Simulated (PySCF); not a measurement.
**C₃H₅BF₃NO: a tour of settings**

Aim: see how C₃H₅BF₃NO (`[BH3-][N+]#CCOC(F)(F)F`) answers to the choice of functional, basis, grid and SCF options.

The runs use PySCF 2.14.0, with density-fitted response routines of our own; the level of theory stands in each step. All values are computed, except where a source is named. Atoms count from 0, in the outputs and in this text.

## (1) The molecule as given

14 atoms, charge 0, multiplicity 1; geometry from: GFN2-xTB.

Bonds of the start (Å): B0–N1 1.44, N1–C2 1.15, C2–C3 1.44, C3–O4 1.44, O4–C5 1.32, C5–F6 1.32, C5–F7 1.35, C5–F8 1.35, B0–H9 1.19, B0–H10 1.19, B0–H11 1.19, C3–H12 1.10, C3–H13 1.10.

## (2) NMR shieldings: PBE0/pcSseg-1

The job: settings as JSON, then the geometry in Å.

```
{"job": {"kind": "nmr", "xc": "PBE0", "basis": "pcSseg-1"}, "charge": 0, "multiplicity": 1}
B      3.259090     0.101498     0.062712
N      1.826896     0.168928    -0.102572
C      0.685147     0.238022    -0.251267
C     -0.742502     0.325130    -0.428956
O     -1.378774    -0.462798     0.600686
C     -2.698880    -0.481338     0.558293
F     -3.166568    -1.228989     1.540789
F     -3.253502     0.739528     0.678010
F     -3.188429    -0.973887    -0.595018
H      3.652874     1.216035    -0.074407
H      3.660019    -0.645849    -0.770503
H      3.430923    -0.302054     1.168269
H     -1.066034     1.372645    -0.343711
H     -1.020938    -0.067343    -1.417659
```

Level: GIAO PBE0/pcSseg-1 NMR shielding, non-relativistic, gas phase.

Command:

```
> OMP_NUM_THREADS=1 python probes_run.py task.json out
```

One launch serves the whole session: the jobs run in the order shown.

Output:

```text
coarse grid: 12856 points
cycle   1  E = -570.6687132326  dE =  1.702e+00  |g| = 1.112e+00  |ddm| = 3.278e+00
cycle   2  E = -570.2529860495  dE =  4.157e-01  |g| = 1.834e+00  |ddm| = 1.669e+00
cycle   3  E = -570.8848855967  dE = -6.319e-01  |g| = 3.665e-01  |ddm| = 1.179e+00
cycle   4  E = -570.9109277939  dE = -2.604e-02  |g| = 1.172e-01  |ddm| = 2.529e-01
cycle   5  E = -570.9135761071  dE = -2.648e-03  |g| = 2.559e-02  |ddm| = 6.720e-02
cycle   6  E = -570.9137417106  dE = -1.656e-04  |g| = 5.386e-03  |ddm| = 2.281e-02
cycle   7  E = -570.9137468666  dE = -5.156e-06  |g| = 1.525e-03  |ddm| = 3.562e-03
final grid: 128704 points
cycle   8  E = -570.9930513644  dE = -4.675e-05  |g| = 8.500e-03  |ddm| = 2.546e-02
cycle   9  E = -570.9930438737  dE =  7.491e-06  |g| = 1.104e-02  |ddm| = 1.098e-02
cycle  10  E = -570.9930656219  dE = -2.175e-05  |g| = 1.187e-03  |ddm| = 5.972e-03
cycle  11  E = -570.9930658554  dE = -2.335e-07  |g| = 6.024e-04  |ddm| = 9.549e-04
cycle  12  E = -570.9930659221  dE = -6.676e-08  |g| = 1.994e-04  |ddm| = 3.923e-04
cycle  13  E = -570.9930659300  dE = -7.864e-09  |g| = 6.175e-05  |ddm| = 1.459e-04
cycle  14  E = -570.9930659306  dE = -6.560e-10  |g| = 1.044e-05  |ddm| = 3.813e-05
converged SCF energy = -570.9930659306

GIAO shielding tensors (ppm)
atom      isotropic    diamagn.    paramagn.     s11        s22        s33       span
  0 B      144.857     194.401     -49.544    132.981    132.997    168.594     35.612
  1 N       11.386     329.161    -317.775   -151.697   -121.104    306.959    458.656
  2 C       79.223     269.280    -190.057     -9.609     -6.225    253.501    263.110
  3 C      130.861     243.976    -113.115    108.904    109.781    173.900     64.996
  4 O      231.844     399.820    -167.976    193.983    195.691    305.858    111.874
  5 C       56.904     236.138    -179.234     50.314     53.839     66.558     16.244
  6 F      245.732     466.519    -220.787    177.088    210.022    350.087    172.998
  7 F      249.681     470.463    -220.782    156.759    229.580    362.704    205.945
  8 F      249.864     470.599    -220.735    156.810    229.879    362.903    206.094
  9 H       29.680      29.492       0.188     26.390     28.825     33.826      7.435
 10 H       29.761      29.811      -0.050     26.418     28.967     33.898      7.480
 11 H       29.563      30.112      -0.550     26.331     28.799     33.558      7.227
 12 H       26.595      27.942      -1.347     21.317     27.690     30.777      9.459
 13 H       26.598      28.019      -1.421     21.311     27.715     30.766      9.455
```

Wall time 46 s (1 thread of Arm Neoverse N1, shared host); peak memory 0.79 GiB.

Shifts follow as δ = σ(reference) − σ, with reference shieldings (ppm) from runs at the same level and on the same kind of geometry: 1H TMS 31.72, 13C TMS 186.9, 19F CFCl3 170.9, 15N NH3 267.7, 17O H2O 336.1, 11B BF3·OEt2 100.1. The references are single molecules in the gas phase, so shifts against H2O, NH3, PH3, H3PO4 or CFCl3 are not on the usual liquid scales and can be off by tens of ppm. Atoms listed in one row are averaged.

| atoms | environment | σ (ppm) | δ (ppm) | δ scaled to CDCl3 |
| --- | --- | --- | --- | --- |
| C5 | CF3 carbon | 56.9 | 130.0 | 125.0 |
| C2 | nitrilium-type carbon | 79.2 | 107.7 | 103.2 |
| C3 | sp3 CH2 bonded to O, α to a nitrile | 130.9 | 56.1 | 52.8 |
| H12, H13 | hydrogen on an sp3 CH2 bonded to O, α to a nitrile | 26.60 | 5.12 | 4.93 |
| H9, H10, H11 | hydrogen on a boron bonded to N | 29.67 | 2.05 | – |
| B0 | boron bonded to N, 3 H | 144.9 | -44.8 | – |
| N1 | donor nitrogen of a Lewis adduct | 11.4 | 256.3 | – |
| O4 | ether oxygen | 231.8 | 104.2 | – |
| F6, F7, F8 | fluorine of an OCF3 group | 248.4 | -77.5 | – |

The scaled column applies a straight-line fit of computed shieldings to shifts measured in CDCl3, and one for carbons that bear F (root-mean-square error 0.16 ppm for H, 1.9 ppm for C).

The run also stored atomic charges by several schemes (e):

| atoms | Mulliken | IAO | Hirshfeld | ESP fit |
| --- | --- | --- | --- | --- |
| B0 | -0.13 | -0.42 | -0.09 | -0.19 |
| N1 | -0.23 | 0.08 | 0.03 | -0.03 |
| C2 | 0.22 | 0.18 | 0.16 | 0.28 |
| C3 | 0.14 | -0.09 | 0.05 | -0.02 |
| O4 | -0.46 | -0.34 | -0.13 | -0.30 |
| C5 | 0.95 | 0.95 | 0.32 | 0.66 |
| F6, F7, F8 | -0.26 | -0.28 | -0.09 | -0.19 |

Mayer bond orders: B0–N1 0.82, N1–C2 2.56, C2–C3 1.03, C3–O4 0.86, O4–C5 1.10, C5–F6 1.08, C5–F7 0.99, C5–F8 0.99.

The fields below are evaluated on a grid from the run's orbitals.

Frontier orbitals at PBE0/pcSseg-1, with the share of their density that lies nearest to each atom:

| orbital | energy (eV) | lies on |
| --- | --- | --- |
| HOMO | -8.18 | H10 40 %; H9 21 %; B0 15 % |
| LUMO | -1.77 | C2 31 %; N1 29 %; O4 9 % |

ELF in a plane through or near 7 of the atoms.

Ten even steps from '0' (0.00) to '9' (1.00):
```
0000000000000000000000000000
0000000000000000000000000000
0000000000000000000000000000
0000000000000000000000000000
0000000000000000000000000000
0000000000010001100000000000
0000122001243114410000000000
0001355114566534620000000000
0001477357783857420000000000
0001465285479781632231000000
0000231387486634568222000000
0000145446666205438123100000
0000489951232006873487740000
0000699970000004730576851000
0000699980000001200687730000
0000279950000000000465310000
0000002200000000000121000000
0000000000000000000000000000
0000000000000000000000000000
0000000000000000000000000000
```
The map spans 12.7 Å across and 8.5 Å up, centred on the molecule. Atoms in the plane (x, y in Å): B0 (-3.3, -0.2), N1 (-1.8, 0.1), C2 (-0.7, 0.3), C3 (0.7, 0.6), O4 (1.4, -0.6), C5 (2.8, -0.5), F6 (3.3, -1.6).

log10 of the density (e/Å³) in the same plane.

Ten even steps from '0' (-4.0) to '9' (1.7):
```
0000000000000000000000000000
0000000000000000000000000000
0000000000000000000000000000
0000000000001112111000000000
0000111111122233322100000000
0001222222333344433211000000
0012334334445556553333210000
0123445555566667654444321000
0123556566777779765555432000
0124566678879777766666532000
0124567877777666887886532000
0123566666665556887776542000
0023466665544446776677653000
0013456654333345555689753000
0012345543222223444678653000
0002234432210012234566542000
0001222221100000012344321000
0000111110000000000222100000
0000000000000000000000000000
0000000000000000000000000000
```
The map spans 12.7 Å across and 8.5 Å up, centred on the molecule. Atoms in the plane (x, y in Å): B0 (-3.3, -0.2), N1 (-1.8, 0.1), C2 (-0.7, 0.3), C3 (0.7, 0.6), O4 (1.4, -0.6), C5 (2.8, -0.5), F6 (3.3, -1.6).

On the surface of density 0.002 e/bohr³ the electrostatic potential runs from -1.20 to 2.36 V.

## (3) Excited states and response: PBE0/def2-SVPD

The job, as its differences from that of step 2:

```diff
@@ -1,2 +1,2 @@
-{"job": {"kind": "nmr", "xc": "PBE0", "basis": "pcSseg-1"}, "charge": 0, "multiplicity": 1}
+{"job": {"kind": "uv", "xc": "PBE0", "basis": "def2-SVPD", "nstates": 6, "ntriplets": 2}, "charge": 0, "multiplicity": 1}
 B      3.259090     0.101498     0.062712
```

Level: TDDFT PBE0/def2-SVPD, vertical, gas phase, core orbitals frozen in the response.

Output:

```text
coarse grid: 12856 points
cycle   1  E = -570.3308828380  dE =  1.645e+00  |g| = 1.063e+00  |ddm| = 7.929e+00
cycle   2  E = -569.9109126657  dE =  4.200e-01  |g| = 1.768e+00  |ddm| = 3.387e+00
cycle   3  E = -570.5388080527  dE = -6.279e-01  |g| = 3.611e-01  |ddm| = 2.558e+00
cycle   4  E = -570.5654355205  dE = -2.663e-02  |g| = 1.104e-01  |ddm| = 5.257e-01
cycle   5  E = -570.5677417062  dE = -2.306e-03  |g| = 2.760e-02  |ddm| = 1.433e-01
cycle   6  E = -570.5679528470  dE = -2.111e-04  |g| = 5.420e-03  |ddm| = 7.997e-02
cycle   7  E = -570.5679585947  dE = -5.748e-06  |g| = 1.467e-03  |ddm| = 1.003e-02
final grid: 128704 points
cycle   8  E = -570.6475459043  dE = -3.975e-05  |g| = 8.123e-03  |ddm| = 9.454e-02
cycle   9  E = -570.6475378448  dE =  8.059e-06  |g| = 1.068e-02  |ddm| = 3.043e-02
cycle  10  E = -570.6475595048  dE = -2.166e-05  |g| = 1.503e-03  |ddm| = 1.485e-02
cycle  11  E = -570.6475599350  dE = -4.301e-07  |g| = 6.109e-04  |ddm| = 2.271e-03
cycle  12  E = -570.6475600116  dE = -7.667e-08  |g| = 1.408e-04  |ddm| = 8.480e-04
cycle  13  E = -570.6475600153  dE = -3.682e-09  |g| = 5.633e-05  |ddm| = 2.439e-04
cycle  14  E = -570.6475600159  dE = -5.766e-10  |g| = 1.008e-05  |ddm| = 7.083e-05
converged SCF energy = -570.6475600159

Static polarisability (au): isotropic 75.426, principal 54.673 57.995 113.610

Singlet excitations
state   eV       nm        f      main configurations
  1   4.9124    252.4   0.00239   H->L 0.97
  2   5.3498    231.8   0.04978   H-1->L 0.70, H->L+1 0.29
  3   5.6937    217.8   0.00487   H-1->L+1 0.97
  4   6.7481    183.7   0.82685   H->L+1 0.67, H-1->L 0.28
  5   6.9775    177.7   0.00508   H->L+2 0.96
  6   7.0519    175.8   0.00233   H-1->L+2 0.96

Triplet excitations (Tamm-Dancoff, eV): 4.3817 4.6167
```

Wall time 76 s (1 thread of Arm Neoverse N1, shared host); peak memory 0.89 GiB.

The orbitals next to the gap, with their largest atomic shares:

| orbital | eV | atoms |
| --- | --- | --- |
| HOMO−3 | -11.19 | B0 39 %, H11 16 %, H9 15 % |
| HOMO−2 | -11.01 | O4 57 %, C3 12 %, F7 6 % |
| HOMO−1 | -8.23 | B0 36 %, H11 23 %, H9 14 % |
| HOMO | -8.17 | B0 35 %, H10 23 %, H9 13 % |
| LUMO | -1.80 | N1 29 %, C2 27 %, C3 15 % |
| LUMO+1 | -1.05 | C2 32 %, N1 32 %, C3 13 % |
| LUMO+2 | -0.22 | C2 23 %, C3 23 %, H13 12 % |

With each of the 6 states as a Gaussian band of 0.4 eV half-width at 1/e, the curve within the window shown has maxima at 232 nm (ε 2,100), 184 nm (ε 34,000) L/(mol cm). Beyond the last state computed it falls off for lack of states. The curve at chosen wavelengths:

```csv
nm,ε (L/mol/cm)
169,3569
174,13071
178,24259
183,33367
188,29703
193,18261
197,9858
202,3640
207,1267
211,813
216,1003
221,1487
226,1935
230,2122
235,2072
240,1760
245,1327
249,985
254,632
259,382
263,247
268,140
273,78
278,43
282,26
287,14
```

Leading natural transition orbitals of singlet state 4: the hole lies on H10 41 %; H9 23 %; B0 16 %; the particle on C2 36 %; N1 30 %; H12, H13 about 9 % each.

Leading natural transition orbitals of singlet state 1: the hole lies on H10 39 %; H9 19 %; C2 14 %; the particle on C2 33 %; N1 30 %; O4 8 %.

Ground-state properties from the same run:

| property | computed |
| --- | --- |
| dipole moment (D) | 4.58 |
| polarisability (Å³) | 11.18 |
| HOMO–LUMO gap (eV) | 6.37 |
| −ε(HOMO) (eV) | 8.17 |

## (4) Indirect couplings: PBE0/def2-SVP

The job, as its differences from that of step 3:

```diff
@@ -1,2 +1,2 @@
-{"job": {"kind": "uv", "xc": "PBE0", "basis": "def2-SVPD", "nstates": 6, "ntriplets": 2}, "charge": 0, "multiplicity": 1}
+{"job": {"kind": "j", "xc": "PBE0", "basis": "def2-SVP", "scf": {"guess": "atom"}}, "charge": 0, "multiplicity": 1}
 B      3.259090     0.101498     0.062712
```

Method: PBE0/def2-SVP indirect spin-spin coupling, non-relativistic, gas phase.

Output:

```text
final grid: 128704 points
cycle   1  E = -570.3427564220  dE =  2.362e+00  |g| = 1.109e+00  |ddm| = 4.247e+00
cycle   2  E = -569.9402669843  dE =  4.025e-01  |g| = 1.758e+00  |ddm| = 2.252e+00
cycle   3  E = -570.5770060578  dE = -6.367e-01  |g| = 4.092e-01  |ddm| = 1.475e+00
cycle   4  E = -570.6125654034  dE = -3.556e-02  |g| = 1.018e-01  |ddm| = 3.454e-01
cycle   5  E = -570.6145233028  dE = -1.958e-03  |g| = 2.348e-02  |ddm| = 8.955e-02
cycle   6  E = -570.6146588300  dE = -1.355e-04  |g| = 4.966e-03  |ddm| = 2.426e-02
cycle   7  E = -570.6146634939  dE = -4.664e-06  |g| = 1.716e-03  |ddm| = 4.817e-03
cycle   8  E = -570.6146640732  dE = -5.794e-07  |g| = 5.221e-04  |ddm| = 1.444e-03
cycle   9  E = -570.6146641198  dE = -4.654e-08  |g| = 1.603e-04  |ddm| = 4.291e-04
cycle  10  E = -570.6146641248  dE = -4.996e-09  |g| = 2.592e-05  |ddm| = 1.257e-04
cycle  11  E = -570.6146641249  dE = -1.255e-10  |g| = 1.429e-05  |ddm| = 3.214e-05
converged SCF energy = -570.6146641249

Indirect spin-spin couplings (Hz)
  i      j    bonds     total        FC       PSO       DSO        SD
  0 B    1 N    1    -36.990   -38.065     1.153    -0.099     0.020
  0 B    2 C    2      2.704     2.178     0.433    -0.251     0.344
  0 B    3 C    3      1.645     1.636     0.060    -0.086     0.036
  0 B    4 O    4      1.959     1.968    -0.014     0.015    -0.011
  0 B    5 C    5     -0.153    -0.146     0.031    -0.042     0.003
  0 B    6 F    6     -0.460    -0.406     0.099    -0.157     0.004
  0 B    7 F    6     -0.186    -0.125     0.108    -0.172     0.003
  0 B    8 F    6     -0.189    -0.127     0.108    -0.172     0.002
  0 B    9 H    1    148.909   148.377    -0.465     0.800     0.197
  0 B   10 H    1    150.677   150.153    -0.477     0.796     0.205
  0 B   11 H    1    148.669   148.137    -0.468     0.803     0.197
  0 B   12 H    4     -2.011    -1.932     0.201    -0.296     0.016
  0 B   13 H    4     -2.009    -1.931     0.202    -0.297     0.017
  1 N    6 F    5     -0.602    -0.723    -0.020     0.074     0.066
  1 N    7 F    5     -0.169    -0.243    -0.034     0.078     0.030
  1 N    8 F    5     -0.176    -0.249    -0.035     0.078     0.030
  1 N    9 H    2     10.229    10.125     0.127    -0.023         -
  1 N   10 H    2      9.790     9.664     0.145    -0.019         -
  1 N   11 H    2     10.663    10.571     0.119    -0.027         -
  1 N   12 H    3     -4.724    -4.590    -0.285     0.151         -
  1 N   13 H    3     -4.743    -4.607    -0.288     0.151         -
  2 C    6 F    4     -2.379    -2.343     0.101    -0.197     0.059
  2 C    7 F    4     -0.786    -0.742     0.036    -0.127     0.047
  2 C    8 F    4     -0.757    -0.713     0.035    -0.125     0.046
  2 C    9 H    3     21.330    21.302     0.436    -0.408         -
  2 C   10 H    3     19.730    19.699     0.444    -0.413         -
  2 C   11 H    3     22.676    22.628     0.464    -0.416         -
  2 C   12 H    2    -17.679   -17.570    -0.181     0.071         -
  2 C   13 H    2    -17.754   -17.642    -0.183     0.071         -
  3 C    6 F    3     14.313    13.671     0.323    -0.434     0.754
  3 C    7 F    3      9.129     9.570    -0.486     0.109    -0.064
  3 C    8 F    3      9.359     9.811    -0.495     0.109    -0.065
  3 C    9 H    4     -5.404    -5.335     0.083    -0.152         -
  3 C   10 H    4     -5.849    -5.782     0.091    -0.158         -
  3 C   11 H    4     -3.235    -3.141     0.076    -0.170         -
  3 C   12 H    1    198.860   197.938    -0.185     1.106         -
  3 C   13 H    1    198.797   197.874    -0.185     1.107         -
  4 O    6 F    2   -108.275  -113.816     5.876    -0.048    -0.287
  4 O    7 F    2    -19.462   -23.487     7.031     0.003    -3.009
  4 O    8 F    2    -19.274   -23.318     7.049     0.003    -3.006
  4 O    9 H    5     -7.356    -7.355    -0.052     0.052         -
  4 O   10 H    5     -1.207    -1.200    -0.041     0.034         -
  4 O   11 H    5    -13.260   -13.234    -0.010    -0.017         -
  4 O   12 H    2     -2.183    -1.570    -0.595    -0.018         -
  4 O   13 H    2     -2.157    -1.541    -0.598    -0.018         -
  5 C    6 F    1   -372.485  -343.807   -34.963     1.680     4.606
  5 C    7 F    1   -391.966  -369.719   -29.843     1.692     5.904
  5 C    8 F    1   -391.912  -369.658   -29.847     1.692     5.902
  5 C    9 H    6      0.541     0.571     0.079    -0.109         -
  5 C   11 H    6      1.319     1.334     0.054    -0.069         -
  5 C   12 H    3      0.816     0.797    -0.226     0.245         -
  5 C   13 H    3      0.874     0.853    -0.230     0.250         -
  6 F    7 F    2    292.036   310.710   -51.896    -0.183    33.405
  6 F    8 F    2    291.283   309.907   -51.814    -0.183    33.373
  6 F    9 H    7      1.391     1.545     0.324    -0.486     0.009
  6 F   11 H    7      2.720     2.822     0.137    -0.226    -0.013
  6 F   12 H    4     -1.768    -0.830     0.743    -1.564    -0.117
  6 F   13 H    4     -1.799    -0.849     0.734    -1.566    -0.118
  7 F    8 F    2    327.922   378.715   -86.575    -0.003    35.785
  7 F    9 H    7      0.923     1.046     0.227    -0.345    -0.004
  7 F   12 H    4      0.449    -0.117    -0.768     1.595    -0.260
  7 F   13 H    4      1.506     1.141     1.036    -0.402    -0.269
  8 F    9 H    7     -0.222    -0.063     0.325    -0.482    -0.002
  8 F   10 H    7      0.626     0.740     0.207    -0.314    -0.007
  8 F   11 H    7      0.539     0.678     0.311    -0.445    -0.005
  8 F   12 H    4      1.462     1.104     1.046    -0.418    -0.270
  8 F   13 H    4      0.384    -0.188    -0.775     1.611    -0.264
  9 H   10 H    2    -16.987   -16.560     1.115    -1.541         -
  9 H   11 H    2    -22.261   -21.866     1.079    -1.474         -
  9 H   12 H    5      8.953     9.080     0.168    -0.295         -
  9 H   13 H    5      1.573     1.818     0.441    -0.687         -
 10 H   11 H    2    -19.523   -19.108     1.100    -1.515         -
 10 H   12 H    5      6.062     6.357     0.544    -0.839         -
 10 H   13 H    5      9.666     9.800     0.184    -0.317         -
 11 H   12 H    5      0.841     1.099     0.455    -0.712         -
 11 H   13 H    5      4.608     4.917     0.561    -0.869         -
 12 H   13 H    2    -15.379   -15.199     1.450    -1.631         -
```

Run time: 53 s. Hardware: 1 thread of Arm Neoverse N1, shared host; peak memory 0.79 GiB.

The basis is not made for couplings: without tight functions at the nuclei these values are rough.

A choice of the couplings up to four bonds, sorted by the number of bonds, with means over like pairs; isotopes 11B, 13C, 19F, 1H, 15N, 17O:

| pair | bonds | J (Hz) | Fermi contact (Hz) |
| --- | --- | --- | --- |
| C5–F6 | 1 | -385.5 | -361.1 |
| C3–H12 | 1 | 198.8 | 197.9 |
| B0–H9 | 1 | 149.4 | 148.9 |
| B0–N1 | 1 | -37.0 | -38.1 |
| F6–F7 | 2 | 303.7 | 333.1 |
| O4–F6 | 2 | -49.0 | -53.5 |
| H9–H10 | 2 | -19.6 | -19.2 |
| C2–H12 | 2 | -17.7 | -17.6 |
| H12–H13 | 2 | -15.4 | -15.2 |
| N1–H9 | 2 | 10.2 | 10.1 |
| B0–C2 | 2 | 2.7 | 2.2 |
| O4–H12 | 2 | -2.2 | -1.6 |
| C2–H9 | 3 | 21.2 | 21.2 |
| C3–F6 | 3 | 10.9 | 11.0 |
| N1–H12 | 3 | -4.7 | -4.6 |
| B0–C3 | 3 | 1.6 | 1.6 |
| C3–H9 | 4 | -4.8 | -4.8 |
| B0–H12 | 4 | -2.0 | -1.9 |
| B0–O4 | 4 | 2.0 | 2.0 |
| C2–F6 | 4 | -1.3 | -1.3 |

The spin-dipole term was solved for some atoms only; pairs without it lack that part.

The response was solved for the nuclei of B, F, H alone, so couplings that need other nuclei can be missing.

Quadrupole couplings from the field gradients of the same density:

| atom | isotope | eQq/h (MHz) | η |
| --- | --- | --- | --- |
| O4 | 17O | -11.5 | 0.89 |
| N1 | 14N | -2.053 | 0.44 |
| B0 | 11B | 1.636 | 0.05 |

Joined with the shifts from before (PBE0/pcSseg-1, scaled to CDCl3 for protons on carbon, raw for the others), the couplings predict the line list below for 400 MHz. Couplings to quadrupolar nuclei are left out.

1H NMR δ 4.93 (q, J = 5.3 Hz, 2H), 2.05 (br, 3H). The letters are first-order; like nuclei with unlike couplings give more lines.

(Part 1 of 2 ends here.)
